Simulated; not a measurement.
# LuZrO3: from a guess to a relaxed structure, part 2 of 3

Where does this trial cell of LuZrO3 go when cell and atoms are let free?

DFT PBE, scalar-relativistic, plane waves, PAW. Earlier steps stand in the parts before.

## 3. A loose first relaxation

The input, input.yaml:

```yaml
crystal:
  lattice:
    - [0.0, 4.29981467, 4.29981467]
    - [4.29981467, 0.0, 4.29981467]
    - [4.29981467, 4.29981467, 0.0]
  atoms:
    - { symbol: Lu, position: [0.25, 0.25, 0.25] }
    - { symbol: Lu, position: [0.75, 0.75, 0.75] }
    - { symbol: Zr, position: [0.5, 0.5, 0.5] }
    - { symbol: Zr, position: [0.0, 0.0, 0.0] }
    - { symbol: O, position: [0.73078013, 0.26921987, 0.26921987] }
    - { symbol: O, position: [0.26921987, 0.73078013, 0.73078013] }
    - { symbol: O, position: [0.26921987, 0.73078013, 0.26921987] }
    - { symbol: O, position: [0.73078013, 0.26921987, 0.73078013] }
    - { symbol: O, position: [0.26921987, 0.26921987, 0.73078013] }
    - { symbol: O, position: [0.73078013, 0.73078013, 0.26921987] }
basis:
  ecutwfc: 420
kpoints:
  mp_grid: { grid: [4, 4, 4] }
hamiltonian:
  xc: pbe
scf:
  occupations: { method: gaussian, width: 0.1 }
  lower_state_search: "off"
output:
  forces: true
  stress: true
  eigenvalues: true
relax:
  adjacent_minimum: "off"
  f_tol: 0.04
  max_steps: 70
  cell: { stress_tol: 0.4 }
```

Started as:

```
dft run input.yaml --threads 1 --pin off --max-ram 2560MiB --backend cpu --events-out ev --progress --plain --runs-dir out
```

Output:

```text
Warning: RAYON_NUM_THREADS=1 ignored (pool sized by the plan → 1); use --threads N
Engine: dft, aarch64-unknown-linux-gnu
Pseudopotentials: kind: paw
Pseudopotential: Lu, paw, valence charge 25, recommended cutoff 420 eV (normal), Lu.paw
Pseudopotential: Zr, paw, valence charge 12, recommended cutoff 420 eV (normal), Zr.paw
Pseudopotential: O, paw, valence charge 6, recommended cutoff 420 eV (normal), O.paw
Functional definition: PBE
  parameter kappa = 0.804
  parameter beta = 0.06672455060314922
  exchange = pbe_x(kappa = kappa, mu = beta*pi^2/3)
  correlation = pbe_c(beta = beta)
Crystal: 10 atoms, lattice volume = 158.993 Å³
Basis set: ecut = 420 eV, 3119 PW (Γ), exchange–correlation on 90×90×90 points (8 copies of the dense FFT grid, shifted against one another)
Bands: 66, of which v1, the nominal top of the filled ones, is band 55 counted from 1 (54 counted from 0)
Symmetry: 48 space group operations
Space group: Fm-3m (ITA 225), of the structure as read, at distance tolerance 5.4e-5 Å
k-points: 8 of 64
Non-local potential: Lu, projectors of the file, l = 0: 3, l = 1: 2, l = 2: 2, l = 3: 3
Non-local potential: Zr, projectors of the file, l = 0: 3, l = 1: 2, l = 2: 2, l = 3: 2
Non-local potential: O, projectors of the file, l = 0: 2, l = 1: 2, l = 2: 1
PAW form: soft (Blöchl's): semilocal exchange-correlation on the pseudo side does not see the compensation charge
PAW one-centre angular grid: Lu, 590 points (default); XC on 64 Gauss nodes
PAW one-centre angular grid: Zr, 590 points (default); XC on 64 Gauss nodes
PAW one-centre angular grid: O, 110 points (default); XC on 64 Gauss nodes
Initial density: superposition of atomic densities (neutral atoms: chi_scale 0, normalization atom), corrected by the library's trained network
Initial wavefunctions: pseudopotential atomic-orbital guess
Functional: x = pbe(κ = 0.804, μ = 0.2195149727645171), c = pbe(β = 0.06672455060314922)
SCF iter   1: F=—  HF=-41245.212129 eV  |F-HF|=—  |Δ(HF+E_count)|=         —  Δρ=3.92e-3  dr2=2.17e-2  ethr=1.77e-3  ⟨swp⟩=6.6  Hψ=2014  notcnv=0
preconditioner: auto → Resta (q_TF=auto, 2.566 Å⁻¹)  ε∞=8.9  [insulator: Δε(μ)=0.211 eV  Ē_g=9.229 eV  σ=0.100 eV  W_gap=0.63  n_scr=58 (ndim 8)  ℏωp=26.0 eV  f_vac=0.000  D(μ)=3.26/eV (n_scr^D=14)  ε∞_Penn≈8.9]
SCF iter   2: F=—  HF=-41245.206142 eV  |F-HF|=—  |Δ(HF+E_count)|=   5.99e-3  Δρ=2.17e-3  dr2=3.77e-3  ethr=1.97e-5  ⟨swp⟩=2.8  Hψ=1159  notcnv=0  defer=2
SCF iter   3: F=—  HF=-41245.203654 eV  |F-HF|=—  |Δ(HF+E_count)|=   2.49e-3  Δρ=1.48e-3  dr2=2.37e-3  ethr=3.42e-6  ⟨swp⟩=3.0  Hψ=1032  notcnv=0  defer=4
SCF iter   4: F=—  HF=-41245.204358 eV  |F-HF|=—  |Δ(HF+E_count)|=   7.04e-4  Δρ=6.95e-4  dr2=8.15e-4  ethr=2.15e-6  ⟨swp⟩=2.6  Hψ=928  notcnv=0  defer=4
SCF iter   5: F=—  HF=-41245.204652 eV  |F-HF|=—  |Δ(HF+E_count)|=   2.94e-4  Δρ=2.18e-4  dr2=9.63e-5  ethr=7.41e-7  ⟨swp⟩=2.0  Hψ=706  notcnv=0  defer=4
SCF iter   6: F=—  HF=-41245.204839 eV  |F-HF|=—  |Δ(HF+E_count)|=   1.87e-4  Δρ=1.22e-4  dr2=2.63e-5  ethr=8.76e-8  ⟨swp⟩=3.0  Hψ=1190  notcnv=0  defer=4
SCF iter   7: F=—  HF=-41245.204806 eV  |F-HF|=—  |Δ(HF+E_count)|=   3.26e-5  Δρ=2.91e-5  dr2=9.58e-7  ethr=2.39e-8  ⟨swp⟩=2.0  Hψ=960  notcnv=0  defer=4
SCF iter   8: F=—  HF=-41245.204807 eV  |F-HF|=—  |Δ(HF+E_count)|=   5.32e-7  Δρ=1.21e-5  dr2=2.57e-7  ethr=8.71e-10  ⟨swp⟩=2.9  Hψ=1028  notcnv=0  defer=4
SCF iter   9: F=—  HF=-41245.204807 eV  |F-HF|=—  |Δ(HF+E_count)|=   2.57e-8  Δρ=2.13e-6  dr2=5.83e-9  ethr=9.09e-11  ⟨swp⟩=12.9  Hψ=3096  notcnv=0
SCF iter  10: F=-41245.204807 eV  HF=-41245.204807 eV  |F-HF|=5.46e-10  |Δ(HF+E_count)|=   1.99e-8  Δρ=6.80e-7  dr2=5.96e-10  ethr=5.30e-12  ⟨swp⟩=4.5  Hψ=2040  notcnv=0
SCF 1 converged in 10 iterations: F = -41245.204807 eV  dr2 = 5.96e-10
relax step   1: F+E_penalty+E_count = -41245.20480674 eV  Δ(F+E_penalty+E_count) = +0.000e0 eV  max|allowed force component| = 4.801e0 eV/Å  Δτ_max = 0.0000 Å  P = -8.124 GPa  Ω = 158.993 Å³  (10 SCF iters, dr2 threshold 1.00e-7 eV, accepted)
Crystal: 10 atoms, lattice volume = 137.558 Å³
Basis set: ecut = 420 eV, 2733 PW (Γ), exchange–correlation on 90×90×90 points (8 copies of the dense FFT grid, shifted against one another)
Initial density: handed on by an earlier stage of this run
Initial wavefunctions: those handed on with the density
iter 1 solved again at ethr=3.90e-4 eV; its pass at ethr=3.10e-3 eV (dr2=4.29e-1 eV) is discarded
SCF iter   1: F=—  HF=-41248.371737 eV  |F-HF|=—  |Δ(HF+E_count)|=         —  Δρ=2.36e-2  dr2=4.33e-1  ethr=3.90e-4  ⟨swp⟩=2.1  Hψ=3550  notcnv=0
preconditioner: auto → Kerker (q_TF=auto, 2.629 Å⁻¹)  [metal: Δε(μ)=0.076 eV  Ē_g=14.858 eV  σ=0.100 eV  W_gap=0.40  n_scr=50 (ndim 8)  ℏωp=32.0 eV  f_vac=0.000  D(μ)=4.43/eV (n_scr^D=26)]
SCF iter   2: F=—  HF=-41248.303360 eV  |F-HF|=—  |Δ(HF+E_count)|=   6.84e-2  Δρ=1.26e-2  dr2=1.43e-1  ethr=3.90e-4  ⟨swp⟩=3.1  Hψ=992  notcnv=0  defer=4
SCF iter   3: F=—  HF=-41248.295738 eV  |F-HF|=—  |Δ(HF+E_count)|=   7.62e-3  Δρ=3.72e-3  dr2=2.19e-2  ethr=1.30e-4  ⟨swp⟩=2.1  Hψ=985  notcnv=0  defer=6
SCF iter   4: F=—  HF=-41248.268966 eV  |F-HF|=—  |Δ(HF+E_count)|=   2.68e-2  Δρ=2.14e-3  dr2=5.00e-3  ethr=1.99e-5  ⟨swp⟩=3.0  Hψ=1272  notcnv=0  defer=6
SCF iter   5: F=—  HF=-41248.269835 eV  |F-HF|=—  |Δ(HF+E_count)|=   8.69e-4  Δρ=6.27e-4  dr2=4.73e-4  ethr=4.55e-6  ⟨swp⟩=2.8  Hψ=1048  notcnv=0  defer=15
SCF iter   6: F=—  HF=-41248.269948 eV  |F-HF|=—  |Δ(HF+E_count)|=   1.13e-4  Δρ=2.77e-4  dr2=7.68e-5  ethr=4.30e-7  ⟨swp⟩=2.2  Hψ=950  notcnv=0  defer=15
SCF iter   7: F=—  HF=-41248.269952 eV  |F-HF|=—  |Δ(HF+E_count)|=   4.56e-6  Δρ=1.36e-4  dr2=2.13e-5  ethr=6.98e-8  ⟨swp⟩=2.4  Hψ=961  notcnv=0  defer=15
SCF iter   8: F=—  HF=-41248.269953 eV  |F-HF|=—  |Δ(HF+E_count)|=   7.57e-7  Δρ=3.70e-5  dr2=2.02e-6  ethr=1.93e-8  ⟨swp⟩=2.0  Hψ=858  notcnv=0  defer=15
SCF iter   9: F=-41248.269953 eV  HF=-41248.269953 eV  |F-HF|=1.08e-8  |Δ(HF+E_count)|=   4.37e-7  Δρ=1.15e-5  dr2=1.82e-7  ethr=9.09e-10  ⟨swp⟩=13.4  Hψ=3287  notcnv=0
SCF 2 converged in 9 iterations: F = -41248.269953 eV  dr2 = 1.82e-7
relax step   2: F+E_penalty+E_count = -41248.26995348 eV  Δ(F+E_penalty+E_count) = -3.065e0 eV  max|allowed force component| = 1.097e0 eV/Å  Δτ_max = 0.1920 Å  P = +4.647 GPa  Ω = 137.558 Å³  energy of the carried Pulay correction = +6.747e-2 eV  (9 SCF iters, dr2 threshold 1.00e-6 eV, accepted)
Crystal: 10 atoms, lattice volume = 144.516 Å³
Basis set: ecut = 420 eV, 2741 PW (Γ), exchange–correlation on 90×90×90 points (8 copies of the dense FFT grid, shifted against one another)
iter 1 solved again at ethr=4.37e-5 eV; its pass at ethr=3.10e-3 eV (dr2=4.81e-2 eV) is discarded
SCF iter   1: F=—  HF=-41248.360461 eV  |F-HF|=—  |Δ(HF+E_count)|=         —  Δρ=6.27e-3  dr2=4.83e-2  ethr=4.37e-5  ⟨swp⟩=2.2  Hψ=3047  notcnv=0
preconditioner: auto → Kerker (q_TF=auto, 2.607 Å⁻¹)  [metal: Δε(μ)=0.031 eV  Ē_g=14.638 eV  σ=0.100 eV  W_gap=0.17  n_scr=50 (ndim 8)  ℏωp=31.2 eV  f_vac=0.000  D(μ)=6.49/eV (n_scr^D=58)]
SCF iter   2: F=—  HF=-41248.350092 eV  |F-HF|=—  |Δ(HF+E_count)|=   1.04e-2  Δρ=3.77e-3  dr2=2.09e-2  ethr=4.37e-5  ⟨swp⟩=1.5  Hψ=587  notcnv=0
SCF iter   3: F=—  HF=-41248.345919 eV  |F-HF|=—  |Δ(HF+E_count)|=   4.17e-3  Δρ=1.09e-3  dr2=1.60e-3  ethr=1.90e-5  ⟨swp⟩=2.0  Hψ=974  notcnv=0
SCF iter   4: F=—  HF=-41248.345208 eV  |F-HF|=—  |Δ(HF+E_count)|=   7.12e-4  Δρ=7.56e-4  dr2=4.95e-4  ethr=1.46e-6  ⟨swp⟩=3.0  Hψ=1092  notcnv=0
SCF iter   5: F=—  HF=-41248.345494 eV  |F-HF|=—  |Δ(HF+E_count)|=   2.86e-4  Δρ=2.54e-4  dr2=1.43e-4  ethr=4.50e-7  ⟨swp⟩=2.0  Hψ=972  notcnv=0
SCF iter   6: F=—  HF=-41248.345455 eV  |F-HF|=—  |Δ(HF+E_count)|=   3.86e-5  Δρ=1.08e-4  dr2=1.96e-5  ethr=1.30e-7  ⟨swp⟩=2.0  Hψ=955  notcnv=0
SCF iter   7: F=—  HF=-41248.345453 eV  |F-HF|=—  |Δ(HF+E_count)|=   1.94e-6  Δρ=5.75e-5  dr2=3.25e-6  ethr=1.78e-8  ⟨swp⟩=2.0  Hψ=954  notcnv=0
SCF iter   8: F=-41248.345453 eV  HF=-41248.345453 eV  |F-HF|=1.49e-7  |Δ(HF+E_count)|=   5.13e-8  Δρ=1.26e-5  dr2=2.86e-7  ethr=9.09e-10  ⟨swp⟩=10.2  Hψ=3281  notcnv=0
SCF 3 converged in 8 iterations: F = -41248.345453 eV  dr2 = 2.86e-7
relax step   3: F+E_penalty+E_count = -41248.34545322 eV  Δ(F+E_penalty+E_count) = -7.550e-2 eV  max|allowed force component| = 2.823e-1 eV/Å  Δτ_max = 0.0346 Å  P = -3.057 GPa  Ω = 144.516 Å³  energy of the carried Pulay correction = +4.452e-2 eV  (8 SCF iters, dr2 threshold 1.00e-6 eV, accepted)
[... 11 lines left out ...]
relax step   4: F+E_penalty+E_count = -41248.39202084 eV  Δ(F+E_penalty+E_count) = -4.657e-2 eV  max|allowed force component| = 3.746e-4 eV/Å  Δτ_max = 0.0079 Å  P = -0.058 GPa  Ω = 141.479 Å³  energy of the carried Pulay correction = +5.440e-2 eV  (7 SCF iters, dr2 threshold 1.00e-6 eV, accepted)
[... 11 lines left out ...]
relax step   5: F+E_penalty+E_count = -41248.36218819 eV  Δ(F+E_penalty+E_count) = +2.983e-2 eV  max|allowed force component| = 3.809e-4 eV/Å  Δτ_max = 0.0000 Å  P = -0.467 GPa  Ω = 141.479 Å³  stress off target by 4.67e-1 GPa  SCF on the basis re-selected at this cell (its energy is not comparable with the rows above)  (6 SCF iters)
[... 10 lines left out ...]
relax step   6: F+E_penalty+E_count = -41248.36429804 eV  Δ(F+E_penalty+E_count) = -2.110e-3 eV  max|allowed force component| = 5.415e-5 eV/Å  Δτ_max = 0.0000 Å  P = -0.002 GPa  Ω = 141.043 Å³  energy of the carried Pulay correction = +1.469e-3 eV  (5 SCF iters, dr2 threshold 5.45e-7 eV, accepted)
iter 1 solved again at ethr=3.38e-8 eV; its pass at ethr=3.10e-3 eV (dr2=3.71e-5 eV) is discarded
SCF iter   1: F=—  HF=-41248.362343 eV  |F-HF|=—  |Δ(HF+E_count)|=         —  Δρ=4.34e-5  dr2=8.23e-7  ethr=3.38e-8  ⟨swp⟩=5.6  Hψ=4494  notcnv=0
preconditioner: auto → Kerker (q_TF=auto, 2.618 Å⁻¹)  [metal: Δε(μ)=0.038 eV  Ē_g=14.760 eV  σ=0.100 eV  W_gap=0.21  n_scr=50 (ndim 8)  ℏωp=31.6 eV  f_vac=0.000  D(μ)=6.85/eV (n_scr^D=58)]
SCF iter   2: F=—  HF=-41248.362423 eV  |F-HF|=—  |Δ(HF+E_count)|=   8.01e-5  Δρ=2.06e-5  dr2=2.85e-7  ethr=7.49e-10  ⟨swp⟩=3.0  Hψ=1167  notcnv=0
SCF iter   3: F=—  HF=-41248.362423 eV  |F-HF|=—  |Δ(HF+E_count)|=   3.75e-8  Δρ=1.13e-5  dr2=6.21e-8  ethr=2.59e-10  ⟨swp⟩=2.2  Hψ=975  notcnv=0
SCF iter   4: F=—  HF=-41248.362423 eV  |F-HF|=—  |Δ(HF+E_count)|=   4.74e-8  Δρ=7.32e-6  dr2=3.69e-8  ethr=5.64e-11  ⟨swp⟩=2.0  Hψ=959  notcnv=0
SCF iter   5: F=-41248.362423 eV  HF=-41248.362423 eV  |F-HF|=1.16e-10  |Δ(HF+E_count)|=   4.18e-9  Δρ=1.71e-6  dr2=3.82e-9  ethr=5.82e-12  ⟨swp⟩=7.1  Hψ=3164  notcnv=0
SCF 7 converged in 5 iterations: F = -41248.362423 eV  dr2 = 3.82e-9
relax step   7: F+E_penalty+E_count = -41248.36242342 eV  Δ(F+E_penalty+E_count) = +1.875e-3 eV  max|allowed force component| = 5.438e-5 eV/Å  Δτ_max = 0.0000 Å  P = -0.014 GPa  Ω = 141.043 Å³  stress off target by 1.44e-2 GPa  SCF on the basis re-selected at this cell (its energy is not comparable with the rows above)  (5 SCF iters)
basis re-selected at this cell: Δ(F+E_penalty+E_count) = +1.875e-3 eV, ΔP = -0.013 GPa vs the last step (what re-selecting the basis moved, of the pressure what is left beyond the Pulay correction that the steps carried, after the strain that the cell walked since its last selection, with what the two solves' SCF thresholds leave and, on support functions, any second-order correction that the steps lacked; it is no measure of the basis error at this ecutwfc). This SCF's stress stands 1.44e-2 GPa from its target on what of the cell is left free (relax.cell.stress_tol is 4.00e-1 GPa) and its largest allowed force component is 5.44e-5 eV/Å (relax.f_tol is 4.00e-2 eV/Å): within both
SCF converged after 5 iterations
Free energy (F): -41248.362423 eV
Harris-Foulkes:  -41248.362423 eV  (|F-HF|=1.16e-10)
Internal energy: -41248.328163 eV  (E = F + TS)
E sigma→0 (E₀):  -41248.345293 eV
Entropy (-TS):   -0.034261 eV (-3.426 meV/atom)
Fermi energy:    14.835074 eV
--- Per-component energies (eV) ---
  E_band       = -202.490423
  E_kinetic    = 2551.594698
  E_local      = -16436.397471  (includes V_loc(G=0)·N_el)
  E_nonlocal   = 1592.987078
  E_hartree    = 6606.511805
  E_xc         = -1204.777144
  E_vxc        = -1466.290618  (∫ρ·V_xc dr)
  E_paw        = -21598.419557  (= ΣΔE_a)
  E_vpaw       = 342.577749  (= ΣTr[D̂ρ^β])
  E_aug_tail   = 0.014943  (compensation charges beyond the density's cutoff)
  E_ewald      = -12759.842514
  E_smearing   = -0.034261  (= −TS)
  E_closure    = -0.000000  (closes the sum)
  Σ components = -41248.362423   (vs F -41248.362423, Δ=0.00e0)
--- Forces (eV/Å), atoms counted from 1 ---
  atom   1  Lu    -0.00000000     0.00000000     0.00000000
  atom   2  Lu     0.00000000    -0.00000000    -0.00000000
  atom   3  Zr     0.00000000    -0.00000000    -0.00000000
  atom   4  Zr    -0.00000000     0.00000000     0.00000000
  atom   5  O     -0.00005438    -0.00000000    -0.00000000
  atom   6  O      0.00005438     0.00000000     0.00000000
  atom   7  O      0.00000000    -0.00005438     0.00000000
  atom   8  O     -0.00000000     0.00005438    -0.00000000
  atom   9  O      0.00000000     0.00000000    -0.00005438
  atom  10  O     -0.00000000     0.00000000     0.00005438
  max |Σ_I F_I| component: 2.03e-20 eV/Å
--- Stress (GPa, compression-positive) ---
       -0.014371      -0.000000      -0.000000
        0.000000      -0.014371      -0.000000
       -0.000000      -0.000000      -0.014371
  P = ⅓ Tr σ = -0.0144 GPa (-0.144 kbar)
--- Band table (eV; the first three rows and the last of 8) ---
  k-point 0: bands = ["-44.5698", "-44.5679", "-35.4988", "-35.4862", "-15.1804", "-15.1804", "-15.1804", "-15.1568", "-15.1568", "-15.1568", "-14.0811", "-14.0811", "-14.0811", "-13.7546", "-13.7546", "-13.7546", "-6.0129", "-5.5522", "-5.5522", "-4.4088", "-4.4088", "-4.4088", "6.6666", "6.7252", "6.7252", "6.7252", "6.7375", "6.7375", "6.7375", "6.7441", "6.7441", "6.7441", "6.7510", "6.7510", "6.7510", "6.7565", "6.8420", "6.8420", "6.8420", "6.9407", "6.9407", "7.3913", "8.7068", "8.7068", "8.7068", "9.6685", "9.6685", "9.6685", "10.4134", "10.4134", "10.4134", "10.6423", "10.6423", "10.6423", "12.7854", "13.9659", "13.9659", "13.9659", "14.1314", "14.1314", "15.1884", "15.1884", "15.1884", "15.4084", "16.8462", "16.8462"]
  k-point 1: bands = ["-44.5695", "-44.5682", "-35.4970", "-35.4881", "-15.1874", "-15.1796", "-15.1796", "-15.1623", "-15.1623", "-15.1577", "-14.0333", "-14.0333", "-14.0264", "-13.8141", "-13.8035", "-13.8035", "-5.7720", "-5.3889", "-5.3889", "-4.6462", "-4.5827", "-4.5827", "6.6954", "6.7169", "6.7298", "6.7329", "6.7329", "6.7369", "6.7479", "6.7483", "6.7483", "6.7513", "6.7513", "6.7546", "6.7554", "6.7554", "6.8482", "7.0571", "7.0571", "7.3249", "7.3249", "7.7228", "8.0588", "8.5798", "8.5798", "9.0896", "9.0896", "9.7464", "9.7971", "9.9311", "9.9311", "10.2519", "10.2519", "10.4842", "13.8031", "14.3597", "14.3597", "14.6577", "15.0166", "15.0166", "15.1635", "15.5250", "15.5250", "16.2972", "16.6765", "16.6765"]
  k-point 2: bands = ["-44.5689", "-44.5689", "-35.4925", "-35.4925", "-15.1758", "-15.1758", "-15.1733", "-15.1733", "-15.1733", "-15.1733", "-13.9230", "-13.9230", "-13.9191", "-13.9191", "-13.9190", "-13.9190", "-5.2072", "-5.2072", "-4.9909", "-4.9909", "-4.9909", "-4.9909", "6.7120", "6.7120", "6.7396", "6.7396", "6.7448", "6.7448", "6.7448", "6.7448", "6.7473", "6.7473", "6.7559", "6.7559", "6.7559", "6.7559", "7.1545", "7.1545", "7.7440", "7.7440", "7.7440", "7.7440", "8.2722", "8.2722", "8.2722", "8.2722", "8.6518", "8.6518", "9.7044", "9.7044", "9.7044", "9.7044", "10.1255", "10.1256", "14.8938", "14.8938", "15.1154", "15.1154", "15.1154", "15.1154", "16.4045", "16.4045", "16.4621", "16.4621", "16.4621", "16.4621"]
  k-point 7: bands = ["-44.5689", "-44.5689", "-35.4925", "-35.4925", "-15.2033", "-15.2033", "-15.1802", "-15.1802", "-15.1448", "-15.1448", "-14.0792", "-14.0792", "-13.9139", "-13.9139", "-13.7502", "-13.7502", "-5.6661", "-5.6661", "-5.0306", "-5.0305", "-4.4192", "-4.4192", "6.6278", "6.6278", "6.7298", "6.7298", "6.7419", "6.7419", "6.7509", "6.7509", "6.7579", "6.7579", "6.7616", "6.7616", "6.7659", "6.7659", "6.8973", "6.8973", "7.0191", "7.0192", "8.2018", "8.2018", "8.3509", "8.3509", "8.4310", "8.4310", "8.6728", "8.6728", "9.1580", "9.1580", "10.0384", "10.0384", "10.1356", "10.1356", "15.5512", "15.5512", "15.9070", "15.9070", "15.9758", "15.9758", "16.0571", "16.0571", "16.2810", "16.2811", "17.0874", "17.0874"]
--- Relaxed structure (5 steps of the walk, 5 accepted, 2 SCFs on fresh bases) ---
  F+E_penalty+E_count = -41248.36242342 eV   max|allowed force component| = 5.438e-5 eV/Å   (the final SCF, on the basis selected at the relaxed cell)
  cell:  # Å, volume = 141.0430 Å³
    - [1.4458117215198345e-33, 4.131494642610106, 4.131494642610106]
    - [4.131494642610106, -2.1018400354265358e-34, 4.131494642610106]
    - [4.131494642610106, 4.131494642610106, -2.8024546180925747e-34]
  atoms:
    - { symbol: Lu, position: [0.25, 0.25, 0.25] }
    - { symbol: Lu, position: [0.75, 0.75, 0.75] }
    - { symbol: Zr, position: [0.5, 0.5, 0.5] }
    - { symbol: Zr, position: [-8.875711955159553e-19, -1.533077519527582e-18, 1.5330775195275664e-18] }
    - { symbol: O, position: [0.7499998341445175, 0.25000016585548246, 0.25000016585548246] }
    - { symbol: O, position: [0.25000016585548257, 0.7499998341445174, 0.7499998341445173] }
    - { symbol: O, position: [0.25000016585548246, 0.7499998341445175, 0.25000016585548246] }
    - { symbol: O, position: [0.7499998341445174, 0.25000016585548257, 0.7499998341445173] }
    - { symbol: O, position: [0.25000016585548246, 0.25000016585548246, 0.7499998341445175] }
    - { symbol: O, position: [0.7499998341445174, 0.7499998341445174, 0.25000016585548257] }
```

Run time: 57 s. Hardware: 1 thread of Arm Neoverse V1, shared host; peak memory 0.48 GiB.

The steps of the relaxation:

| step | energy from step 1 (eV/cell) | largest force component (eV/Å) | pressure (GPa) | volume (Å³) |
| --- | --- | --- | --- | --- |
| 1 | 0.0000 | 4.8007 | -8.12 | 158.99 |
| 2 | -3.0651 | 1.0969 | 4.65 | 137.56 |
| 3 | -3.1406 | 0.2823 | -3.06 | 144.52 |
| 4 | -3.1872 | 0.0004 | -0.06 | 141.48 |
| 5 | -3.1574 | 0.0004 | -0.47 | 141.48 |
| 6 | -3.1595 | 0.0001 | 0.00 | 141.04 |
| 7 | -3.1576 | 0.0001 | -0.01 | 141.04 |

Step 1 is the start. Steps 5, 7 each repeat the geometry before them on a plane-wave basis chosen anew, so the energy can jump there without any move.

Lengths and angles in the start's conventional setting:

|  | before | after | change |
| --- | --- | --- | --- |
| a (Å) | 8.600 | 8.263 | -3.9 % |
| b (Å) | 8.600 | 8.263 | -3.9 % |
| c (Å) | 8.600 | 8.263 | -3.9 % |
| volume (Å³/atom) | 15.90 | 14.10 | -11.3 % |
| shortest distance (Å) | 1.985 | 2.066 | +4.1 % |
| space group (0.01 Å) | Fm-3m | Pm-3m | changed |

(Part 2 of 3 ends here.)
